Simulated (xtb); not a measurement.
# CH5B2F (SMILES BC(B)F) at GFN2-xTB

Aim: the vertical electron affinity of CH5B2F at GFN2-xTB, from 2 runs. 

The results are computed with xtb 6.7.1.

3 further runs of the same task are left out: 3 set aside as unsound or not needed.

### Step 1. The molecule

The species is CH5B2F (9 atoms), meant as a singlet with charge 0. SMILES: `BC(B)F`. The shape was relaxed beforehand at GFN2-xTB.

Bond lengths: B1–C2 1.569 Å, C2–B3 1.568 Å, C2–F4 1.400 Å, B1–H5 1.165 Å, B1–H6 1.165 Å, C2–H7 1.099 Å, B3–H8 1.165 Å, B3–H9 1.165 Å. Some angles: B1–C2–B3 109.3°, B1–C2–F4 113.4°, B3–C2–F4 113.4°, B1–C2–H7 107.8°, B3–C2–H7 107.8°, F4–C2–H7 104.9°, C2–B1–H5 119.8°, C2–B1–H6 118.5°, C2–B3–H8 118.5°, C2–B3–H9 119.8°.

### Step 2. Energy and gradient at GFN2-xTB

Contents of detailed.inp:

```
$chrg 0
$spin 0
$end
```

Contents of mol.xyz:

```xyz
9
start
B     -0.72578     0.91308    -0.59956
C     -0.34441    -0.46574     0.04360
B      1.13280    -0.40215     0.56653
F     -0.58898    -1.55700    -0.79790
H     -0.95079     0.97791    -1.74105
H     -0.76670     1.85377     0.08700
H     -1.00140    -0.62505     0.91062
H      1.38346     0.33344     1.43501
H      1.95020    -1.07456     0.07875
```

The run is started by

```sh
$ xtb mol.xyz -I detailed.inp --json --grad --gfn 2 | tee mol.out
```

Standard output:

```text
* xtb version 6.7.1
[...]
          :  # basis functions                  21          :
[...]
          :  # electrons                        22          :
[...]
          :  Hamiltonian                  GFN2-xTB          :
[...]
          :  net charge                          0          :
          :  unpaired electrons                  0          :
[...]
   *** convergence criteria satisfied after 12 iterations ***
[...]
         ::                     SUMMARY                     ::
         :::::::::::::::::::::::::::::::::::::::::::::::::::::
         :: total energy             -11.857487672075 Eh    ::
         :: gradient norm              0.000687373451 Eh/a0 ::
         :: HOMO-LUMO gap              3.453185635178 eV    ::
         ::.................................................::
         :: SCC energy               -11.953651206793 Eh    ::
         :: -> isotropic ES            0.049616352859 Eh    ::
         :: -> anisotropic ES          0.004974045661 Eh    ::
         :: -> anisotropic XC         -0.004344442990 Eh    ::
         :: -> dispersion             -0.003378700183 Eh    ::
         :: repulsion energy           0.096163534718 Eh    ::
         :: add. restraining           0.000000000000 Eh    ::
         :: total charge              -0.000000000000 e     ::
         :::::::::::::::::::::::::::::::::::::::::::::::::::::
[...]
        11        2.0000           -0.4111519             -11.1880 (HOMO)
        12                         -0.2842497              -7.7348 (LUMO)
[...]
     #   Z          covCN         q      C6AA      α(0)
     1   5          2.786     0.235    17.798     7.053
     2   6          3.505    -0.000    22.136     6.969
     3   5          2.786     0.235    17.799     7.053
     4   9          0.782    -0.282    12.115     4.111
     5   1          0.941    -0.057     4.259     3.226
     6   1          0.940    -0.078     4.845     3.441
     7   1          0.923     0.082     1.955     2.186
     8   1          0.940    -0.078     4.846     3.442
     9   1          0.940    -0.057     4.260     3.227
[...]
     #   Z sym  total        # sym  WBO       # sym  WBO       # sym  WBO
 ---------------------------------------------------------------------------
     1   5      3.178 --     2      1.022     5      0.984     6      0.983
                             3      0.119
     2   6      3.853 --     3      1.022     1      1.022     4      0.908
                             7      0.892
     3   5      3.178 --     2      1.022     9      0.984     8      0.983
                             1      0.119
     4   9      0.974 --     2      0.908
     5   1      0.997 --     1      0.984
     6   1      0.994 --     1      0.983
     7   1      0.993 --     2      0.892
     8   1      0.994 --     3      0.983
     9   1      0.997 --     3      0.984
 ---------------------------------------------------------------------------
[...]
molecular dipole:
                 x           y           z       tot (Debye)
 q only:        0.140       0.647       0.506
   full:        0.045       0.611       0.617       2.209
molecular quadrupole (traceless):
[...]
          | TOTAL ENERGY              -11.857487672075 Eh   |
          | GRADIENT NORM               0.000687373451 Eh/α |
          | HOMO-LUMO GAP               3.453185635178 eV   |
           -------------------------------------------------
[...]
```

Standard error:

```text
normal termination of xtb
```

It took 0.026 s on 1 thread of Arm Neoverse V1, shared host.

### Step 3. The doublet anion: energy and one-electron properties at GFN2-xTB

Contents of geo.gen:

```
9 C
 B C F H
   1  1     -0.72578000      0.91308000     -0.59956000
   2  2     -0.34441000     -0.46574000      0.04360000
   3  1      1.13280000     -0.40215000      0.56653000
   4  3     -0.58898000     -1.55700000     -0.79790000
   5  4     -0.95079000      0.97791000     -1.74105000
   6  4     -0.76670000      1.85377000      0.08700000
   7  4     -1.00140000     -0.62505000      0.91062000
   8  4      1.38346000      0.33344000      1.43501000
   9  4      1.95020000     -1.07456000      0.07875000
```

The run is started by

```sh
$ xtb geo.gen --gfn 2 --lmo --chrg -1 --uhf 1 -P 1 > out.txt 2> xtb.err
```

Standard output:

```text
* xtb version 6.7.1
[...]
          :  # basis functions                  21          :
[...]
          :  # electrons                        23          :
[...]
          :  Hamiltonian                  GFN2-xTB          :
[...]
          :  net charge                         -1          :
          :  unpaired electrons                  1          :
[...]
   *** convergence criteria satisfied after 13 iterations ***
[...]
         ::                     SUMMARY                     ::
         :::::::::::::::::::::::::::::::::::::::::::::::::::::
         :: total energy             -12.004731065719 Eh    ::
         :: gradient norm              0.048525516734 Eh/a0 ::
         :: HOMO-LUMO gap              0.916559868390 eV    ::
         ::.................................................::
         :: SCC energy               -12.100894600438 Eh    ::
         :: -> isotropic ES            0.180312336347 Eh    ::
         :: -> anisotropic ES          0.011356332059 Eh    ::
         :: -> anisotropic XC         -0.000948103962 Eh    ::
         :: -> dispersion             -0.005338794571 Eh    ::
         :: repulsion energy           0.096163534718 Eh    ::
         :: add. restraining           0.000000000000 Eh    ::
         :: total charge              -1.000000000000 e     ::
         :::::::::::::::::::::::::::::::::::::::::::::::::::::
[...]
        12        1.0000           -0.0100711              -0.2740 (HOMO)
        13                          0.0236119               0.6425 (LUMO)
[...]
     #   Z          covCN         q      C6AA      α(0)
     1   5          2.786     0.130    19.328     7.350
     2   6          3.505    -0.004    22.206     6.980
     3   5          2.786     0.130    19.327     7.349
     4   9          0.782    -0.355    12.965     4.253
     5   1          0.941    -0.205    11.201     5.232
     6   1          0.940    -0.216    12.130     5.445
     7   1          0.923    -0.058     4.298     3.242
     8   1          0.940    -0.217    12.133     5.446
     9   1          0.940    -0.205    11.207     5.234
[...]
     #   Z sym  total        # sym  WBO       # sym  WBO       # sym  WBO
 ---------------------------------------------------------------------------
     1   5      3.390 --     2      0.969     5      0.946     6      0.942
                             3      0.499
     2   6      3.758 --     3      0.970     1      0.969     7      0.944
                             4      0.862
     3   5      3.390 --     2      0.970     9      0.946     8      0.942
                             1      0.499
     4   9      0.910 --     2      0.862
     5   1      0.958 --     1      0.946
     6   1      0.953 --     1      0.942
     7   1      0.995 --     2      0.944
     8   1      0.953 --     3      0.942
     9   1      0.958 --     3      0.946
 ---------------------------------------------------------------------------
[...]
molecular dipole:
                 x           y           z       tot (Debye)
 q only:       -0.032       0.385       0.448
   full:       -0.066       0.390       0.507       1.634
molecular quadrupole (traceless):
[...]
          | TOTAL ENERGY              -12.004731065719 Eh   |
          | GRADIENT NORM               0.048525516734 Eh/α |
          | HOMO-LUMO GAP               0.916559868390 eV   |
           -------------------------------------------------
[...]
```

Standard error:

```text
normal termination of xtb
```

It also wrote xtblmoinfo:

```text
9
 5       -1.3715254267        1.7254711299       -1.1330041953  0.1303611203E+00
 6       -0.6508405746       -0.8801210453        0.0823920590 -0.4200242347E-02
 5        2.1406817540       -0.7599533610        1.0705865414  0.1303819390E+00
 9       -1.1130108929       -2.9423035760       -1.5078124748 -0.3548685874E+00
 1       -1.7967327020        1.8479820745       -3.2901076693 -0.2052195248E+00
 1       -1.4488530197        3.5031175980        0.1644061728 -0.2164811501E+00
 1       -1.8923717412       -1.1811733142        1.7208224036 -0.5817120525E-01
 1        2.6143605044        0.6301102790        2.7117758861 -0.2165123345E+00
 1        3.6853438882       -2.0306241045        0.1488159323 -0.2052900149E+00
   12    0.64301710    0.02361189   -0.01007107  -12.10089608
 1       -0.9338735342       -2.1714401245       -0.9234492779
 2       -1.4666156769       -3.2423262596       -1.2824546099
 2       -0.6761477590       -3.2095866203       -1.5779714584
 2       -1.2907902002       -2.7746310234       -1.9633258581
 1       -1.5309262276       -1.0991077423        1.2376252413
 1        3.3621165752       -1.7480757236        0.3417680860
 1       -1.4581360817        3.1244509220       -0.1106647551
 1        2.5139698982        0.3152479827        2.3800938129
 1       -1.6952687502        1.8302989006       -2.8309121132
 1       -1.2237083912        0.2712017298       -0.4602302015
 1        0.6004732847       -1.0198069811        0.6844858527
 1        0.4870452583        0.4822682440       -0.1948767155
  0.475238  0.009237  0.475080  0.002489  0.000762  0.000010  0.036406  0.000010  0.000767
  0.493429  0.011659  0.493441  0.000331  0.000411  0.000159  0.000000  0.000163  0.000407
```

It took 0.026 s on 1 thread of Arm Neoverse V1, shared host.

Atomic charges (e):

```csv
atom,Mulliken
B1,+0.130
C2,-0.004
B3,+0.130
F4,-0.355
H5,-0.205
H6,-0.216
H7,-0.058
H8,-0.217
H9,-0.205
```

### Step 4. Outcome

Level: GFN2-xTB.

| quantity | value |
| --- | --- |
| singlet CH5B2F: total energy | -11.85749 Eh |
| singlet CH5B2F: dipole moment | 2.21 D |
| singlet CH5B2F: HOMO energy | -11.19 eV |
| singlet CH5B2F: LUMO energy | -7.73 eV |
| singlet CH5B2F: HOMO–LUMO gap | 3.45 eV |
| singlet CH5B2F: dispersion energy | -8.87 kJ/mol |
| singlet CH5B2F: largest force on an atom | 0.024 eV/Å |
| singlet CH5B2F: mean polarisability (D4 model) | 40.7 bohr³ |
| doublet anion: total energy | -12.00473 Eh |
| doublet anion: HOMO energy (partly filled) | -0.27 eV |
| doublet anion: LUMO energy | 0.64 eV |
| doublet anion: dispersion energy | -14.02 kJ/mol |
| doublet anion: mean polarisability (D4 model) | 50.5 bohr³ |
| vertical electron affinity (to the doublet anion) | 4.007 eV |

**Reading.** At fixed nuclei the extra electron is bound by 4.01 eV (92 kcal/mol). A minimal valence basis can't be trusted even for the sign of an electron affinity. xTB total energies overstate such differences by several eV unless an empirical shift is taken off; none is applied here. Mulliken charges (doublet anion) run from -0.35 on F4 to +0.13 on B3.
